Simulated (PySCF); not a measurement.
# ReSn (quartet): the SCF solver's settings

Aim: find out which solver settings change the answer for ReSn (quartet).

Program: PySCF 2.14.0. Level of theory: each script names its method and basis. These are calculated values, not measurements.

5 further runs of the same task are left out: 1 for a known fault of the program, 4 that didn't finish.

### Step 1. Starting geometry

ReSn (quartet): 2 atoms, charge 0, spin multiplicity 4.

Bond lengths: Re1–Sn2 2.340 Å.

### Step 2. The run that the others are compared with

Contents of input.py:

```python
from pyscf import gto, scf, mp

mol = gto.M(
    atom='Re 0 0 0; Sn 0 0 2.34',
    basis='crenbl',
    ecp={'Re': 'crenbl', 'Sn': 'crenbl'},
    charge=0,
    spin=3,
    verbose=4,
)
mf = scf.UHF(mol)
mf.level_shift = 0.3
mf = mf.newton()
mf.kernel()
mp.MP2(mf).kernel()
mf.dip_moment()
print('orbital energies (hartree):', [e[max(0, n-3):n+3].round(4) for e, n in zip(mf.mo_energy, mol.nelec)])
```

Launch:

```sh
$ OMP_NUM_THREADS=1 python input.py
```

The log of this run is left out.

Base result: E(SCF) = -146.098233 Eh, 6 macro-iterations, E(MP2) − E(SCF) = -0.39979 Eh, ⟨S²⟩ = 5.776, μ = 2.91 D (of the SCF density).

⟨S²⟩ = 5.78 against 3.75 for a pure state: the determinant is spin-contaminated. The bond length is a typed value, not an optimised one. No search for the lowest state was made; open d or f shells can end in a higher solution. The quartet is typed in the script; nothing here shows that it is the ground state.

### Step 3. Point-group symmetry on

Edit 1 changes point-group symmetry: off → on.

Edit input.py of step 2 so:

```diff
@@ -8,2 +8,3 @@
     spin=3,
+    symmetry=True,
     verbose=4,
```

Launch:

```sh
$ OMP_NUM_THREADS=1 python input.py
```

Standard output, cut to the lines that bear on the results:

```text
[lines on the frontier levels of each cycle are left out]
PySCF version 2.14.0

[INPUT] verbose = 4
[INPUT] num. atoms = 2
[INPUT] num. electrons = 29
[INPUT] charge = 0
[INPUT] spin (= nelec alpha-beta = 2S) = 3
[INPUT] symmetry True subgroup None
[INPUT] Mole.unit = angstrom
[INPUT] Symbol           X                Y                Z      unit          X                Y                Z       unit  Magmom
[INPUT]  1 Re     0.000000000000   0.000000000000   0.000000000000 AA    0.000000000000   0.000000000000   0.000000000000 Bohr   0.0
[INPUT]  2 Sn     0.000000000000   0.000000000000   2.340000000000 AA    0.000000000000   0.000000000000   4.421959131482 Bohr   0.0

nuclear repulsion = 47.4902625184615
point group symmetry = Coov
symmetry origin: [0.         0.         1.76878365]
symmetry axis x: [1. 0. 0.]
symmetry axis y: [0. 1. 0.]
symmetry axis z: [0. 0. 1.]
num. orbitals of irrep A1 = 24
num. orbitals of irrep E1x = 16
num. orbitals of irrep E1y = 16
num. orbitals of irrep E2x = 8
num. orbitals of irrep E2y = 8
number of shells = 24
number of NR pGTOs = 72
number of NR cGTOs = 72
basis = crenbl
ecp = {'Re': 'crenbl', 'Sn': 'crenbl'}
Freeze 0 electrons in irreps []
    29 free electrons in irreps A1 E1x E1y E2x E2y

******** <class 'pyscf.soscf.newton_ah.SecondOrderSymAdaptedUHF'> ********
method = SecondOrderSymAdaptedUHF
initial guess = minao
damping factor = 0
level_shift factor = 0.3
DIIS = <class 'pyscf.scf.diis.CDIIS'>
diis_start_cycle = 1
diis_space = 8
diis_damp = 0
SCF conv_tol = 1e-09
SCF conv_tol_grad = None
SCF max_cycles = 50
direct_scf = True
direct_scf_tol = 1e-13
number electrons alpha = 16  beta = 13
******** <class 'pyscf.scf.uhf_symm.SymAdaptedUHF'> Newton solver flags ********
SCF tol = 1e-09
conv_tol_grad = None
max. SCF cycles = 50
direct_scf = True
direct_scf_tol = 1e-13
max_cycle_inner = 12
max_stepsize = 0.05
ah_start_tol = 1e+09
ah_level_shift = 0
ah_conv_tol = 1e-12
ah_lindep = 1e-14
ah_start_cycle = 1
ah_max_cycle = 40
ah_grad_trust_region = 2.5
kf_interval = 4
kf_trust_region = 5
canonicalization = True
Set conv_tol_grad to 3.16228e-05

Initial guess E= -145.56281951756  |g|= 1.26058
macro= 0  E= -146.016298544146  delta_E= -0.453479  |g|= 0.340976  3 KF 17 JK
macro= 1  E= -146.072088569461  delta_E= -0.05579  |g|= 0.0898071  4 KF 20 JK
macro= 2  E= -146.09231726325  delta_E= -0.0202287  |g|= 0.0353134  3 KF 13 JK
macro= 3  E= -146.09823282718  delta_E= -0.00591556  |g|= 0.00117221  4 KF 14 JK
macro= 4  E= -146.098233379863  delta_E= -5.52683e-07  |g|= 5.63508e-05  2 KF 10 JK
macro= 5  E= -146.098233379862  delta_E= 1.13687e-13  |g|= 6.59374e-06  1 KF 2 JK
Canonicalize SCF orbitals
macro X = 6  E=-146.098233379862  |g|= 6.59374e-06  total 18 KF 83 JK
converged SCF energy = -146.098233379862  <S^2> = 5.7759048  2S+1 = 4.9095437

******** <class 'pyscf.mp.ump2.UMP2'> ********
nocc = (np.int64(16), np.int64(13)), nmo = (72, 72)
E(UMP2) = -146.498023103218  E_corr = -0.399789723355312
E(SCS-UMP2) = -146.457562277917  E_corr = -0.359328898054089
E_corr(same-spin) = -0.138944734583406
E_corr(oppo-spin) = -0.260844988771906
Dipole moment(X, Y, Z, Debye):  0.00000,  0.00000, -2.90710
orbital energies (hartree): [array([-0.4496, -0.4097, -0.2849,  0.0295,  0.0322,  0.0322]), array([-0.2959, -0.2737, -0.2737,  0.0252,  0.1009,  0.1009])]
```

Wall time 5.2 s (1 thread of Arm Neoverse N1, shared host).

This run: E(SCF) = -146.098233 Eh (no change), 6 macro-iterations, E(MP2) − E(SCF) = -0.39979 Eh, ⟨S²⟩ = 5.776, μ = 2.91 D (of the SCF density).

### Step 4. Initial guess 1e

Edit 2 changes initial guess: minao → 1e.

Edit input.py of step 2 so:

```diff
@@ -11,2 +11,3 @@
 mf = scf.UHF(mol)
+mf.init_guess = '1e'
 mf.level_shift = 0.3
```

Launch:

```sh
$ OMP_NUM_THREADS=1 python input.py
```

Standard output:

```text
PySCF version 2.14.0

[INPUT] verbose = 4
[INPUT] num. atoms = 2
[INPUT] num. electrons = 29
[INPUT] charge = 0
[INPUT] spin (= nelec alpha-beta = 2S) = 3
[INPUT] symmetry False subgroup None
[INPUT] Mole.unit = angstrom
[INPUT] Symbol           X                Y                Z      unit          X                Y                Z       unit  Magmom
[INPUT]  1 Re     0.000000000000   0.000000000000   0.000000000000 AA    0.000000000000   0.000000000000   0.000000000000 Bohr   0.0
[INPUT]  2 Sn     0.000000000000   0.000000000000   2.340000000000 AA    0.000000000000   0.000000000000   4.421959131482 Bohr   0.0

nuclear repulsion = 47.4902625184615
number of shells = 24
number of NR pGTOs = 72
number of NR cGTOs = 72
basis = crenbl
ecp = {'Re': 'crenbl', 'Sn': 'crenbl'}

******** <class 'pyscf.soscf.newton_ah.SecondOrderUHF'> ********
method = SecondOrderUHF
initial guess = 1e
damping factor = 0
level_shift factor = 0.3
DIIS = <class 'pyscf.scf.diis.CDIIS'>
diis_start_cycle = 1
diis_space = 8
diis_damp = 0
SCF conv_tol = 1e-09
SCF conv_tol_grad = None
SCF max_cycles = 50
direct_scf = True
direct_scf_tol = 1e-13
number electrons alpha = 16  beta = 13
******** <class 'pyscf.scf.uhf.UHF'> Newton solver flags ********
SCF tol = 1e-09
conv_tol_grad = None
max. SCF cycles = 50
direct_scf = True
direct_scf_tol = 1e-13
max_cycle_inner = 12
max_stepsize = 0.05
ah_start_tol = 1e+09
ah_level_shift = 0
ah_conv_tol = 1e-12
ah_lindep = 1e-14
ah_start_cycle = 1
ah_max_cycle = 40
ah_grad_trust_region = 2.5
kf_interval = 4
kf_trust_region = 5
canonicalization = True
Set conv_tol_grad to 3.16228e-05
Initial guess from hcore.
[... the frontier-level lines of each cycle are left out ...]

Initial guess E= -98.5584310744809  |g|= 4.51351
macro= 0  E= -117.82751090227  delta_E= -19.2691  |g|= 6.24213  3 KF 15 JK
macro= 1  E= -134.749615251614  delta_E= -16.9221  |g|= 5.22894  3 KF 15 JK
macro= 2  E= -143.002847367421  delta_E= -8.25323  |g|= 2.3108  3 KF 15 JK
macro= 3  E= -145.388632337966  delta_E= -2.38578  |g|= 0.816692  3 KF 15 JK
macro= 4  E= -145.921858743138  delta_E= -0.533226  |g|= 0.090484  4 KF 20 JK
macro= 5  E= -145.923690485563  delta_E= -0.00183174  |g|= 0.151299  4 KF 21 JK
macro= 6  E= -145.99173946566  delta_E= -0.068049  |g|= 0.0832605  3 KF 13 JK
macro= 7  E= -146.008439668844  delta_E= -0.0167002  |g|= 0.00370166  5 KF 25 JK
macro= 8  E= -146.00854745387  delta_E= -0.000107785  |g|= 2.52762e-05  5 KF 30 JK
macro= 9  E= -146.008547455148  delta_E= -1.27861e-09  |g|= 1.38323e-05  1 KF 3 JK
macro= 10  E= -146.008547455148  delta_E= 5.68434e-14  |g|= 7.39108e-06  1 KF 2 JK
Canonicalize SCF orbitals
macro X = 11  E=-146.008547455148  |g|= 7.39108e-06  total 36 KF 186 JK
converged SCF energy = -146.008547455148  <S^2> = 4.8052344  2S+1 = 4.4967697

******** <class 'pyscf.mp.ump2.UMP2'> ********
nocc = (np.int64(16), np.int64(13)), nmo = (72, 72)
E(UMP2) = -146.46820176825  E_corr = -0.459654313101414
E(SCS-UMP2) = -146.428898225595  E_corr = -0.420350770446951
E_corr(same-spin) = -0.151424313778553
E_corr(oppo-spin) = -0.308229999322861
Dipole moment(X, Y, Z, Debye):  0.00000, -0.00000, -1.98063
orbital energies (hartree): [array([-0.2947, -0.2876, -0.2876,  0.0511,  0.0511,  0.0525]), array([-0.3393, -0.3393, -0.2522,  0.0157,  0.0433,  0.0433])]
```

Wall time 9.5 s (1 thread of Arm Neoverse N1, shared host).

Outcome: E(SCF) = -146.008547 Eh (+2.4405 eV from the base), 11 macro-iterations, E(MP2) − E(SCF) = -0.45965 Eh, ⟨S²⟩ = 4.805, μ = 1.98 D (of the SCF density).

⟨S²⟩ = 4.81 against 3.75 for a pure state: the determinant is spin-contaminated.

### Step 5. All runs together

```tsv
run	E(SCF) (hartree)	from base (eV)	cycles	gap, α spin (eV)	SCF dipole (D)	after the SCF
base	-146.098233	0	6 macro	8.56	2.91	MP2 correlation -10.879 eV
point-group symmetry on	-146.098233	0.0000	6 macro	8.56	2.91	MP2 correlation -10.879 eV
initial guess 1e	-146.008547	+2.4405	11 macro	9.22	1.98	MP2 correlation -12.508 eV
```

Wall time on 1 thread of Arm Neoverse N1, shared host, start-up included: base 5.5 s; point-group symmetry on 5.2 s; initial guess 1e 9.5 s.

Distance from each run's final energy (log10 hartree) by cycle:

```tsv
run	cycle 1	cycle 2	cycle 3	cycle 5	cycle 8	cycle 12
base	-1.1	-1.6	-2.2	< -11	done	done
point-group symmetry on	-1.1	-1.6	-2.2	< -11	done	done
initial guess 1e	1.4	1.1	0.5	-1.1	-4.0	done
```

What this shows: No change of the SCF energy comes from point-group symmetry on. With initial guess 1e the SCF ends in another solution, 2.44 eV higher: the path to self-consistency decides the state here.
